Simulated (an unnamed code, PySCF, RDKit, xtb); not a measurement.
**C3H4F2N2Si: which of the isomers drawn lies lowest?**

Which of a sample of isomers of C3H4F2N2Si is the most stable in the gas at 298.15 K, and what are its properties? The sample is small against all isomers, and the most stable one of this formula need not be in it.

The funnel: GFN2-xTB relaxations, single points with a density functional, relaxations at PBE0-D3(BJ)/def2-SVP, harmonic vibrations (at GFN2-xTB), and a last energy at a higher level. All values are calculated.

## 1. Candidates

Isomers were taken from a list of plausible structures; this is a sample, not all of them. That gives 5 candidates.

| label | SMILES | spin |
| --- | --- | --- |
| c141 | N#CC(F)(F)/C=N\[SiH3] | singlet |
| c184 | N#C/C(F)=C\[Si@H](N)F | singlet |
| c364 | Fc1cnc(F)n1[SiH3] | singlet |
| c577 | Fc1cc(F)n([SiH3])n1 | singlet |
| c691 | Fc1nc(F)c([SiH3])[nH]1 | singlet |

Candidates are built by distance geometry, with a force field where one applies, in up to four conformers (letters a to d).

Q: Predict the outcome of this search (final energies at CCSD(T)/def2-SVP + MP2/def2-TZVPP - MP2/def2-SVP).

| quantity | value |
| --- | --- |
| lowest structure found | N#C/C(F)=C\[Si@H](N)F, singlet |
| next finalist | Fc1cnc(F)n1[SiH3], singlet, 53.5 kcal/mol higher in G |
| share at equilibrium, among the finalists | 100.0 % |
| dipole moment (PBE0/def2-SVPD) | 2.09 D |
| HOMO energy (PBE0/def2-SVPD) | -8.37 eV |
| LUMO energy (PBE0/def2-SVPD) | -2.28 eV |
| HOMO–LUMO gap (PBE0/def2-SVPD) | 6.09 eV |
| lowest excitation (TD-PBE0/def2-SVPD) | 5.04 eV (f = 0.012) |
| strongest of the states computed, same level | 6.00 eV (f = 0.306) |
| lowest triplet excitation, same level, Tamm-Dancoff | 3.50 eV |
| vertical ionisation energy | 10.33 eV |
| vertical electron affinity | 0.38 eV |
| vertical triplet less singlet | +3.49 eV |

The lowest structure found is `N#C/C(F)=C\[Si@H](N)F`. The margin of 53.5 kcal/mol over the next finalist is beyond the usual error of the last level; it says nothing of structures that weren't ranked. r2SCAN-D4/def2-SVP, PBE0-D3(BJ)/def2-SVP, HF/def2-SVP and MP2/def2-SVP already put its bonding pattern lowest among the structures in one piece; GFN2-xTB and HF/STO-3G favour the singlet Fc1cnc(F)n1[SiH3]. 2 minima inside the window were never screened. The search is not exhaustive (a finite list of starts, one conformer a finalist), so a lower isomer can't be ruled out. Only 5 drawn patterns were tried, so whole families of isomers are missing, and the result ranks this sample alone. The lowest isomer need not be the one that is made and kept in a bottle, which depends on barriers.

One program was a development build of the unnamed code.
